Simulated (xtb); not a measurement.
# AlSiH3OF2 (SMILES [F][Al]([F])[O][SiH3]): GFN1-xTB

Aim: a structure relaxation of AlSiH3OF2. 

The calculation is run with xtb 6.7.1 later snapshot.

1 further run of the same task is left out (set aside as unsound or not needed).

## Step 1: The molecule

AlSiH3OF2: 8 atoms, total charge 0, spin state singlet. SMILES: `[F][Al]([F])[O][SiH3]`. All atoms were displaced at random from a relaxed shape. The run starts from this shape.

Bond lengths: F1–Al2 1.672 Å, Al2–F3 1.564 Å, Al2–O4 1.636 Å, O4–Si5 1.655 Å, Si5–H6 1.389 Å, Si5–H7 1.280 Å, Si5–H8 1.559 Å. Angles: F1–Al2–F3 113.5°, F1–Al2–O4 117.9°, F3–Al2–O4 128.4°, Al2–O4–Si5 171.8°, O4–Si5–H6 104.9°, O4–Si5–H7 113.9°, O4–Si5–H8 105.3°, H6–Si5–H7 118.8°, H6–Si5–H8 106.0°, H7–Si5–H8 106.9°.

## Step 2: A geometry optimisation at GFN1-xTB

xtb.inp reads:

```
$opt
   hessian=swart
$end
```

mol.xyz reads:

```xyz
8

F      1.75263000    -1.73504000     1.69025000
Al     0.69159000    -1.61211000     0.40419000
F      0.48590000    -2.95832000    -0.36520000
O      0.08658000    -0.13395000     0.04768000
Si    -0.71304000     1.24485000    -0.39822000
H     -0.79878000     2.00053000     0.76436000
H     -1.77839000     1.03150000    -1.07406000
H      0.27219000     2.00836000    -1.33454000
```

Command:

```sh
$ xtb --input xtb.inp --gfn 1 --chrg 0 -o normal -P 1 -- mol.xyz > run.log
```

Standard output:

```text
* xtb version 6.7.1
[...]
          :  # basis functions                  38          :
[...]
          :  # electrons                        30          :
[...]
          :  Hamiltonian                  GFN1-xTB          :
[...]
          :  net charge                          0          :
          :  unpaired electrons                  0          :
[...]
   *** convergence criteria satisfied after 10 iterations ***
[...]
   *** GEOMETRY OPTIMIZATION CONVERGED AFTER 10 ITERATIONS ***
[...]
   *** convergence criteria satisfied after 3 iterations ***
[...]
         ::                     SUMMARY                     ::
         :::::::::::::::::::::::::::::::::::::::::::::::::::::
         :: total energy             -20.014142157161 Eh    ::
         :: gradient norm              0.000967816412 Eh/a0 ::
         :: HOMO-LUMO gap              3.525039417146 eV    ::
         ::.................................................::
         :: SCC energy               -20.088027568136 Eh    ::
         :: -> electrostatic           0.071824824428 Eh    ::
         :: repulsion energy           0.075887999753 Eh    ::
         :: dispersion energy         -0.002002588778 Eh    ::
         :: halogen bond corr.         0.000000000000 Eh    ::
         :: add. restraining           0.000000000000 Eh    ::
         :: total charge              -0.000000000000 e     ::
         :::::::::::::::::::::::::::::::::::::::::::::::::::::
[...]
        15        2.0000           -0.4585068             -12.4766 (HOMO)
        16                         -0.3289639              -8.9516 (LUMO)
[...]
     #   Z sym  total        # sym  WBO       # sym  WBO       # sym  WBO
 ---------------------------------------------------------------------------
     1   9      1.224 --     2      1.132
     2  13      3.500 --     3      1.132     1      1.132     4      1.042
                             5      0.130
     3   9      1.224 --     2      1.132
     4   8      2.484 --     5      1.351     2      1.042
     5  14      4.268 --     4      1.351     7      0.921     6      0.921
                             8      0.920     2      0.130
     6   1      0.990 --     5      0.921
     7   1      0.990 --     5      0.921
     8   1      0.990 --     5      0.920
 ---------------------------------------------------------------------------
[...]
          | TOTAL ENERGY              -20.014142157161 Eh   |
          | GRADIENT NORM               0.000967816412 Eh/α |
          | HOMO-LUMO GAP               3.525039417146 eV   |
           -------------------------------------------------
[...]
```

Standard error:

```text
normal termination of xtb
```

It took 0.087 s on 1 thread of Arm Neoverse V1, shared host.

Step by step:

```csv
step,energy from the first frame kept (eV)
0,0.0000
1,-0.4888
2,-0.6098
3,-0.6249
4,-0.6281
5,-0.6340
6,-0.6353
7,-0.6356
8,-0.6358
9,-0.6360
```

After the run. Bond lengths: F1–Al2 1.621 Å, Al2–F3 1.621 Å, Al2–O4 1.687 Å, O4–Si5 1.630 Å, Si5–H6 1.457 Å, Si5–H7 1.456 Å, Si5–H8 1.458 Å. Angles: F1–Al2–F3 117.4°, F1–Al2–O4 121.2°, F3–Al2–O4 121.4°, Al2–O4–Si5 178.3°, O4–Si5–H6 108.8°, O4–Si5–H7 108.7°, O4–Si5–H8 108.5°, H6–Si5–H7 110.2°, H6–Si5–H8 110.3°, H7–Si5–H8 110.3°.

## Step 3: Results

At GFN1-xTB:

| quantity | value |
| --- | --- |
| total energy at the end | -20.01414 Eh |
| dipole moment | 0.83 D |
| HOMO energy | -12.48 eV |
| LUMO energy | -8.95 eV |
| HOMO–LUMO gap | 3.53 eV |
| dispersion energy | -5.26 kJ/mol |

**Reading.** At the final geometry: Bond lengths: F1–Al2 1.621 Å, Al2–F3 1.621 Å, Al2–O4 1.687 Å, O4–Si5 1.630 Å, Si5–H6 1.457 Å, Si5–H7 1.456 Å, Si5–H8 1.458 Å. Angles: F1–Al2–F3 117.4°, F1–Al2–O4 121.2°, F3–Al2–O4 121.4°, Al2–O4–Si5 178.3°, O4–Si5–H6 108.8°, O4–Si5–H7 108.7°, O4–Si5–H8 108.5°, H6–Si5–H7 110.2°, H6–Si5–H8 110.3°, H7–Si5–H8 110.3°. The optimisation took 10 steps and changed the energy by -0.636 eV. Mulliken charges run from -0.42 on O4 to +0.81 on Al2.
